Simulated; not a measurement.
**A two-dimensional sheet of SnTeSe of the 1T type: a line through a two-coordinate scan**

One line of a two-coordinate grid on a two-dimensional sheet of SnTeSe of the 1T type (3 atoms in the cell): thickness: height of Se2 above Te3, all heights scaled alike is varied, at lattice constant a of the sheet (both vectors scaled alike) = 3.777 Å.

Method: DFT PBE+D3(BJ), scalar-relativistic, plane waves, PAW.

16 further runs of the same task are left out: 16 set aside as unsound or not needed.

**1. The system as given**

Symmetry: P3m1, No. 156, trigonal system. Conventional cell: a = 3.777 Å, b = 3.777 Å, c = 32.000 Å, α = 90.00°, β = 90.00°, γ = 120.00°. Around Sn (site symmetry 3m) lie 3 Se at 2.64 Å and 3 Te at 2.80 Å. Around Se (site symmetry 3m) lie 3 Sn at 2.64 Å. Te (site symmetry 3m) has 3 Sn at 2.80 Å as nearest neighbours.

As a file:

```
Sn Se Te
1.0
     3.77700    0.00000    0.00000
    -1.88850    3.27098    0.00000
     0.00000    0.00000   32.00000
Sn Se Te
1 1 1
Direct
  0.00000 0.00000 0.50280
  0.33333 0.66667 0.54918
  0.66667 0.33333 0.44778
```

This is the geometry of the first run shown, built on a cell relaxed beforehand with the same method.

**2. Plan of the line**

Atoms count from 1 in the order of the input.

The lattice constant and the thickness of a sheet are varied, nothing relaxed.

The axes are (1) lattice constant a of the sheet (both vectors scaled alike): 7 values from 3.777 to 4.092 Å; (2) thickness: height of Se2 above Te3, all heights scaled alike: 7 values from 3.245 to 3.601 Å.

Nothing else is relaxed. Points are written as (first, second).

**3. Grid point (3.777 Å, 3.245 Å)**

The sheet is isolated along c: the input cuts the Coulomb interaction between periodic copies.

Contents of input.yaml:

```yaml
crystal:
  lattice:
    - [3.777, 0.0, 0.0]
    - [-1.8885, 3.2709779501, 0.0]
    - [0.0, 0.0, 32.0]
  atoms:
    - { symbol: Sn, position: [0.0, 0.0, 0.5028021147] }
    - { symbol: Se, position: [0.3333333333, 0.6666666667, 0.5491833537] }
    - { symbol: Te, position: [0.6666666667, 0.3333333333, 0.4477771037] }
  periodic: [true, true, false]
basis:
  ecutwfc: 420
kpoints:
  mp_grid: { grid: [12, 12, 1] }
hamiltonian:
  xc: pbe
  dispersion: d3bj
scf:
  occupations: { method: gaussian, width: 0.1 }
output:
  forces: true
  stress: true
  eigenvalues: true
```

Command:

```console
$ dft run input.yaml --threads 1 --pin off --max-ram 3072MiB --backend cpu --events-out ev --progress --plain --runs-dir out
```

The program printed, cut to the lines that bear on the results:

```text
Warning: RAYON_NUM_THREADS=1 ignored (pool sized by the plan → 1); use --threads N
[...]
Pseudopotentials: kind: paw
Pseudopotential: Sn, paw, valence charge 14, recommended cutoff 420 eV (normal), Sn.paw
Pseudopotential: Se, paw, valence charge 16, recommended cutoff 420 eV (normal), Se.paw
Pseudopotential: Te, paw, valence charge 16, recommended cutoff 420 eV (normal), Te.paw
Functional definition: PBE
[...]
Crystal: 3 atoms, lattice volume = 395.343 Å³
Basis set: ecut = 420 eV, 7763 PW (Γ), exchange–correlation on 54×54×432 points (8 copies of the dense FFT grid, shifted against one another)
Bands: 28, of which v1, the nominal top of the filled ones, is band 23 counted from 1 (22 counted from 0)
Symmetry: 6 space group operations
Space group: P3m1 (ITA 156), of the structure as read, at distance tolerance 7.3e-5 Å
k-points: 19 of 144 (time reversal used)
[...]
SCF iter   1: F=—  HF=-18474.284603 eV  |F-HF|=—  |Δ(HF+E_count)|=         —  Δρ=1.26e-3  dr2=5.96e-2  ethr=1.77e-3  ⟨swp⟩=15.9  Hψ=4111  notcnv=0
[...]
SCF iter   6: F=-18474.280937 eV  HF=-18474.280937 eV  |F-HF|=2.12e-7  |Δ(HF+E_count)|=   6.68e-8  Δρ=3.82e-6  dr2=5.74e-8  ethr=2.17e-10  ⟨swp⟩=16.1  Hψ=3692  notcnv=0
[...]
SCF converged after 6 iterations
Free energy (F): -18474.280937 eV
[...]
E sigma→0 (E₀):  -18474.278417 eV
Entropy (-TS):   -0.005040 eV (-1.680 meV/atom)
Fermi energy:    -4.877605 eV
[...]
--- Forces (eV/Å), atoms counted from 1 ---
  atom   1  Sn     0.00000000     0.00000000     0.04945483
  atom   2  Se     0.00000000     0.00000000     1.44060929
  atom   3  Te    -0.00000000    -0.00000000    -1.49008060
[...]
--- 2D stress c σ (N/m, compression-positive) ---
        6.218147      -0.000000       0.000000
       -0.000000       6.218147       0.000000
        0.000000       0.000000       0.000000
  P = ½ c Tr σ = 6.2181 N/m
--- Band table (eV; the first three rows and the last of 19) ---
[...]
  ° read free of the cell's end (the report's vacuum.weakly_bound_levels)
```

Wall time 13 s (1 thread of Intel Xeon Platinum 8488C (Sapphire Rapids), shared host); peak memory 0.65 GiB.

Read from this run: work function 5.04 eV (top face), 4.71 eV (bottom face).

**4. Point (3.777 Å, 3.305 Å)**

Contents of input.yaml:

```yaml
crystal:
  lattice:
    - [3.777, 0.0, 0.0]
    - [-1.8885, 3.2709779501, 0.0]
    - [0.0, 0.0, 32.0]
  atoms:
    - { symbol: Sn, position: [0.0, 0.0, 0.5028820263] }
    - { symbol: Se, position: [0.3333333333, 0.6666666667, 0.5501208537] }
    - { symbol: Te, position: [0.6666666667, 0.3333333333, 0.4468396037] }
  periodic: [true, true, false]
basis:
  ecutwfc: 420
kpoints:
  mp_grid: { grid: [12, 12, 1] }
hamiltonian:
  xc: pbe
  dispersion: d3bj
scf:
  occupations: { method: gaussian, width: 0.1 }
output:
  forces: true
  stress: true
  eigenvalues: true
```

Command:

```console
$ dft run input.yaml --threads 1 --pin off --max-ram 3072MiB --backend cpu --events-out ev --progress --plain --runs-dir out
```

The program printed, cut to the lines that bear on the results:

```text
[...]
SCF converged after 7 iterations
Free energy (F): -18474.359021 eV
[...]
E sigma→0 (E₀):  -18474.357137 eV
Entropy (-TS):   -0.003769 eV (-1.256 meV/atom)
Fermi energy:    -4.839846 eV
[...]
--- Forces (eV/Å), atoms counted from 1 ---
  atom   1  Sn     0.00000000     0.00000000     0.06259000
  atom   2  Se     0.00000000     0.00000000     1.10292295
  atom   3  Te    -0.00000000    -0.00000000    -1.16550266
[...]
--- 2D stress c σ (N/m, compression-positive) ---
        5.474969      -0.000000       0.000000
       -0.000000       5.474969       0.000000
        0.000000       0.000000       0.000000
  P = ½ c Tr σ = 5.4750 N/m
--- Band table (eV; the first three rows and the last of 19) ---
[...]
  ° read free of the cell's end (the report's vacuum.weakly_bound_levels)
```

It took 13 s on 1 thread of Intel Xeon Platinum 8488C (Sapphire Rapids), shared host; peak memory 0.65 GiB.

From the log: work function 5.01 eV (top face), 4.67 eV (bottom face).

**5. Point (3.777 Å, 3.364 Å)**

Contents of input.yaml:

```yaml
crystal:
  lattice:
    - [3.777, 0.0, 0.0]
    - [-1.8885, 3.2709779501, 0.0]
    - [0.0, 0.0, 32.0]
  atoms:
    - { symbol: Sn, position: [0.0, 0.0, 0.5029606061] }
    - { symbol: Se, position: [0.3333333333, 0.6666666667, 0.5510427287] }
    - { symbol: Te, position: [0.6666666667, 0.3333333333, 0.4459177287] }
  periodic: [true, true, false]
basis:
  ecutwfc: 420
kpoints:
  mp_grid: { grid: [12, 12, 1] }
hamiltonian:
  xc: pbe
  dispersion: d3bj
scf:
  occupations: { method: gaussian, width: 0.1 }
output:
  forces: true
  stress: true
  eigenvalues: true
```

Command:

```console
$ dft run input.yaml --threads 1 --pin off --max-ram 3072MiB --backend cpu --events-out ev --progress --plain --runs-dir out
```

The program printed, cut to the lines that bear on the results:

```text
Warning: RAYON_NUM_THREADS=1 ignored (pool sized by the plan → 1); use --threads N
[...]
[... 5 set-up lines as earlier in the session ...]
[...]
Crystal: 3 atoms, lattice volume = 395.343 Å³
Basis set: ecut = 420 eV, 7763 PW (Γ), exchange–correlation on 54×54×432 points (8 copies of the dense FFT grid, shifted against one another)
Bands: 28, of which v1, the nominal top of the filled ones, is band 23 counted from 1 (22 counted from 0)
[... 2 set-up lines as earlier in the session ...]
k-points: 19 of 144 (time reversal used)
[...]
SCF iter   1: F=—  HF=-18474.420923 eV  |F-HF|=—  |Δ(HF+E_count)|=         —  Δρ=1.29e-3  dr2=6.37e-2  ethr=1.77e-3  ⟨swp⟩=15.7  Hψ=4049  notcnv=0
[...]
SCF iter   7: F=-18474.416746 eV  HF=-18474.416746 eV  |F-HF|=6.63e-8  |Δ(HF+E_count)|=   6.47e-8  Δρ=2.16e-6  dr2=1.64e-8  ethr=2.17e-10  ⟨swp⟩=17.3  Hψ=3068  notcnv=0
[...]
SCF converged after 7 iterations
Free energy (F): -18474.416746 eV
[...]
E sigma→0 (E₀):  -18474.415202 eV
Entropy (-TS):   -0.003088 eV (-1.029 meV/atom)
Fermi energy:    -4.801564 eV
[...]
--- Forces (eV/Å), atoms counted from 1 ---
  atom   1  Sn     0.00000000     0.00000000     0.06720503
  atom   2  Se     0.00000000     0.00000000     0.78555795
  atom   3  Te    -0.00000000    -0.00000000    -0.85277055
[...]
--- 2D stress c σ (N/m, compression-positive) ---
        4.827879       0.000000       0.000000
        0.000000       4.827879       0.000000
        0.000000       0.000000       0.000000
  P = ½ c Tr σ = 4.8279 N/m
--- Band table (eV; the first three rows and the last of 19) ---
[...]
  ° read free of the cell's end (the report's vacuum.weakly_bound_levels)
```

It took 13 s on 1 thread of Intel Xeon Platinum 8488C (Sapphire Rapids), shared host; peak memory 0.65 GiB.

Read from this run: work function 4.98 eV (top face), 4.62 eV (bottom face).

**6. Point (3.777 Å, 3.423 Å)**

Contents of input.yaml:

```yaml
crystal:
  lattice:
    - [3.777, 0.0, 0.0]
    - [-1.8885, 3.2709779501, 0.0]
    - [0.0, 0.0, 32.0]
  atoms:
    - { symbol: Sn, position: [0.0, 0.0, 0.5030391858] }
    - { symbol: Se, position: [0.3333333333, 0.6666666667, 0.5519646037] }
    - { symbol: Te, position: [0.6666666667, 0.3333333333, 0.4449958537] }
  periodic: [true, true, false]
basis:
  ecutwfc: 420
kpoints:
  mp_grid: { grid: [12, 12, 1] }
hamiltonian:
  xc: pbe
  dispersion: d3bj
scf:
  occupations: { method: gaussian, width: 0.1 }
output:
  forces: true
  stress: true
  eigenvalues: true
```

Command:

```console
$ dft run input.yaml --threads 1 --pin off --max-ram 3072MiB --backend cpu --events-out ev --progress --plain --runs-dir out
```

The program printed, cut to the lines that bear on the results:

```text
[...]
SCF converged after 7 iterations
Free energy (F): -18474.456415 eV
[...]
E sigma→0 (E₀):  -18474.454308 eV
Entropy (-TS):   -0.004214 eV (-1.405 meV/atom)
Fermi energy:    -4.770069 eV
[...]
--- Forces (eV/Å), atoms counted from 1 ---
  atom   1  Sn     0.00000000     0.00000000     0.08077462
  atom   2  Se     0.00000000     0.00000000     0.48350022
  atom   3  Te    -0.00000000    -0.00000000    -0.56429248
[...]
--- 2D stress c σ (N/m, compression-positive) ---
        4.244331      -0.000000       0.000000
        0.000000       4.244331       0.000000
        0.000000       0.000000       0.000000
  P = ½ c Tr σ = 4.2443 N/m
--- Band table (eV; the first three rows and the last of 19) ---
[...]
  ° read free of the cell's end (the report's vacuum.weakly_bound_levels)
```

It took 13 s on 1 thread of Intel Xeon Platinum 8488C (Sapphire Rapids), shared host; peak memory 0.62 GiB.

Read from this run: work function 4.96 eV (top face), 4.58 eV (bottom face).

**7. Grid point (3.777 Å, 3.483 Å)**

Contents of input.yaml:

```yaml
crystal:
  lattice:
    - [3.777, 0.0, 0.0]
    - [-1.8885, 3.2709779501, 0.0]
    - [0.0, 0.0, 32.0]
  atoms:
    - { symbol: Sn, position: [0.0, 0.0, 0.5031190974] }
    - { symbol: Se, position: [0.3333333333, 0.6666666667, 0.5529021037] }
    - { symbol: Te, position: [0.6666666667, 0.3333333333, 0.4440583537] }
  periodic: [true, true, false]
basis:
  ecutwfc: 420
kpoints:
  mp_grid: { grid: [12, 12, 1] }
hamiltonian:
  xc: pbe
  dispersion: d3bj
scf:
  occupations: { method: gaussian, width: 0.1 }
output:
  forces: true
  stress: true
  eigenvalues: true
```

Command:

```console
$ dft run input.yaml --threads 1 --pin off --max-ram 3072MiB --backend cpu --events-out ev --progress --plain --runs-dir out
```

The program printed, cut to the lines that bear on the results:

```text
Warning: RAYON_NUM_THREADS=1 ignored (pool sized by the plan → 1); use --threads N
[...]
[... 5 set-up lines as earlier in the session ...]
[...]
Crystal: 3 atoms, lattice volume = 395.343 Å³
Basis set: ecut = 420 eV, 7763 PW (Γ), exchange–correlation on 54×54×432 points (8 copies of the dense FFT grid, shifted against one another)
Bands: 28, of which v1, the nominal top of the filled ones, is band 23 counted from 1 (22 counted from 0)
[... 2 set-up lines as earlier in the session ...]
k-points: 19 of 144 (time reversal used)
[...]
SCF iter   1: F=—  HF=-18474.484420 eV  |F-HF|=—  |Δ(HF+E_count)|=         —  Δρ=1.40e-3  dr2=8.21e-2  ethr=1.77e-3  ⟨swp⟩=15.8  Hψ=3983  notcnv=0
[...]
SCF iter   7: F=-18474.479876 eV  HF=-18474.479876 eV  |F-HF|=1.16e-8  |Δ(HF+E_count)|=   1.22e-7  Δρ=1.05e-6  dr2=8.55e-9  ethr=2.17e-10  ⟨swp⟩=7.4  Hψ=2070  notcnv=0
[...]
SCF converged after 7 iterations
Free energy (F): -18474.479876 eV
[...]
E sigma→0 (E₀):  -18474.476591 eV
Entropy (-TS):   -0.006570 eV (-2.190 meV/atom)
Fermi energy:    -4.756703 eV
[...]
--- Forces (eV/Å), atoms counted from 1 ---
  atom   1  Sn     0.00000000     0.00000000     0.12627741
  atom   2  Se     0.00000000     0.00000000     0.19201125
  atom   3  Te    -0.00000000    -0.00000000    -0.31827959
[...]
--- 2D stress c σ (N/m, compression-positive) ---
        3.687375       0.000000       0.000000
        0.000000       3.687375       0.000000
        0.000000       0.000000       0.000000
  P = ½ c Tr σ = 3.6874 N/m
--- Band table (eV; the first three rows and the last of 19) ---
[...]
  ° read free of the cell's end (the report's vacuum.weakly_bound_levels)
```

It took 14 s on 1 thread of Intel Xeon Platinum 8488C (Sapphire Rapids), shared host; peak memory 0.67 GiB.

From the log: work function 4.95 eV (top face), 4.56 eV (bottom face).

**8. The run at (3.777 Å, 3.542 Å)**

Contents of input.yaml:

```yaml
crystal:
  lattice:
    - [3.777, 0.0, 0.0]
    - [-1.8885, 3.2709779501, 0.0]
    - [0.0, 0.0, 32.0]
  atoms:
    - { symbol: Sn, position: [0.0, 0.0, 0.5031976772] }
    - { symbol: Se, position: [0.3333333333, 0.6666666667, 0.5538239787] }
    - { symbol: Te, position: [0.6666666667, 0.3333333333, 0.4431364787] }
  periodic: [true, true, false]
basis:
  ecutwfc: 420
kpoints:
  mp_grid: { grid: [12, 12, 1] }
hamiltonian:
  xc: pbe
  dispersion: d3bj
scf:
  occupations: { method: gaussian, width: 0.1 }
output:
  forces: true
  stress: true
  eigenvalues: true
```

Command:

```console
$ dft run input.yaml --threads 1 --pin off --max-ram 3072MiB --backend cpu --events-out ev --progress --plain --runs-dir out
```

The program printed, cut to the lines that bear on the results:

```text
Warning: RAYON_NUM_THREADS=1 ignored (pool sized by the plan → 1); use --threads N
[...]
[... 5 set-up lines as earlier in the session ...]
[...]
Crystal: 3 atoms, lattice volume = 395.343 Å³
Basis set: ecut = 420 eV, 7763 PW (Γ), exchange–correlation on 54×54×432 points (8 copies of the dense FFT grid, shifted against one another)
Bands: 28, of which v1, the nominal top of the filled ones, is band 23 counted from 1 (22 counted from 0)
[... 2 set-up lines as earlier in the session ...]
k-points: 19 of 144 (time reversal used)
[...]
SCF iter   1: F=—  HF=-18474.492695 eV  |F-HF|=—  |Δ(HF+E_count)|=         —  Δρ=1.39e-3  dr2=8.39e-2  ethr=1.77e-3  ⟨swp⟩=15.5  Hψ=3929  notcnv=0
[...]
SCF iter   6: F=-18474.488313 eV  HF=-18474.488313 eV  |F-HF|=7.87e-8  |Δ(HF+E_count)|=   1.89e-6  Δρ=2.74e-6  dr2=2.44e-8  ethr=2.17e-10  ⟨swp⟩=15.3  Hψ=3605  notcnv=0
[...]
SCF converged after 6 iterations
Free energy (F): -18474.488313 eV
[...]
E sigma→0 (E₀):  -18474.484166 eV
Entropy (-TS):   -0.008293 eV (-2.764 meV/atom)
Fermi energy:    -4.756685 eV
[...]
--- Forces (eV/Å), atoms counted from 1 ---
  atom   1  Sn     0.00000000     0.00000000     0.20189024
  atom   2  Se    -0.00000000     0.00000000    -0.07928006
  atom   3  Te    -0.00000000    -0.00000000    -0.12258245
[...]
--- 2D stress c σ (N/m, compression-positive) ---
        3.165440       0.000000       0.000000
        0.000000       3.165440       0.000000
        0.000000       0.000000       0.000000
  P = ½ c Tr σ = 3.1654 N/m
--- Band table (eV; the first three rows and the last of 19) ---
[...]
  ° read free of the cell's end (the report's vacuum.weakly_bound_levels)
```

Run time: 13 s. Hardware: 1 thread of Intel Xeon Platinum 8488C (Sapphire Rapids), shared host; peak memory 0.65 GiB.

From the log: work function 4.96 eV (top face), 4.55 eV (bottom face).

**9. Grid point (3.777 Å, 3.601 Å)**

Contents of input.yaml:

```yaml
crystal:
  lattice:
    - [3.777, 0.0, 0.0]
    - [-1.8885, 3.2709779501, 0.0]
    - [0.0, 0.0, 32.0]
  atoms:
    - { symbol: Sn, position: [0.0, 0.0, 0.5032762569] }
    - { symbol: Se, position: [0.3333333333, 0.6666666667, 0.5547458537] }
    - { symbol: Te, position: [0.6666666667, 0.3333333333, 0.4422146037] }
  periodic: [true, true, false]
basis:
  ecutwfc: 420
kpoints:
  mp_grid: { grid: [12, 12, 1] }
hamiltonian:
  xc: pbe
  dispersion: d3bj
scf:
  occupations: { method: gaussian, width: 0.1 }
output:
  forces: true
  stress: true
  eigenvalues: true
```

Command:

```console
$ dft run input.yaml --threads 1 --pin off --max-ram 3072MiB --backend cpu --events-out ev --progress --plain --runs-dir out
```

The program printed, cut to the lines that bear on the results:

```text
[...]
SCF converged after 7 iterations
Free energy (F): -18474.483909 eV
[...]
E sigma→0 (E₀):  -18474.479742 eV
Entropy (-TS):   -0.008333 eV (-2.778 meV/atom)
Fermi energy:    -4.763431 eV
[...]
--- Forces (eV/Å), atoms counted from 1 ---
  atom   1  Sn     0.00000000     0.00000000     0.29316551
  atom   2  Se    -0.00000000     0.00000000    -0.33558407
  atom   3  Te     0.00000000     0.00000000     0.04244098
[...]
--- 2D stress c σ (N/m, compression-positive) ---
        2.673752      -0.000000       0.000000
       -0.000000       2.673752       0.000000
        0.000000       0.000000       0.000000
  P = ½ c Tr σ = 2.6738 N/m
--- Band table (eV; the first three rows and the last of 19) ---
[...]
  ° read free of the cell's end (the report's vacuum.weakly_bound_levels)
```

It took 13 s on 1 thread of Intel Xeon Platinum 8488C (Sapphire Rapids), shared host; peak memory 0.65 GiB.

From the log: work function 4.98 eV (top face), 4.54 eV (bottom face).

**10. What came out**

```
thickness: height of Se2 above Te3, all heights scaled alike (Å)  step  energy (meV/atom)  slope (meV/atom per Å)
                                                           3.245     3               69.1                    −489
                                                           3.305     4               43.1                    −379
                                                           3.364     5               23.9                    −274
                                                           3.423     6               10.6                    −176
                                                           3.483     7                2.8                     −87
                                                           3.542     8                0.0                     −10
                                                           3.601     9                1.5                      59
```

Energies count from the lowest point of the line. Slopes come from the forces (and the stress, where the cell changes), not from differences of energies.

**Reading.** The lowest point of the line is at 3.542 Å. Energies and slopes round the minimum, fitted together, put the minimum at 3.5503 Å, with a curvature of about 1200 meV/atom per Å². The highest point computed, at 3.245 Å, lies 69.1 meV/atom above the lowest. This is one cut through a surface in two coordinates; the map's lowest point lies off it. The gap on the mesh closes on part of the grid. Spin-orbit coupling is left out for Te.
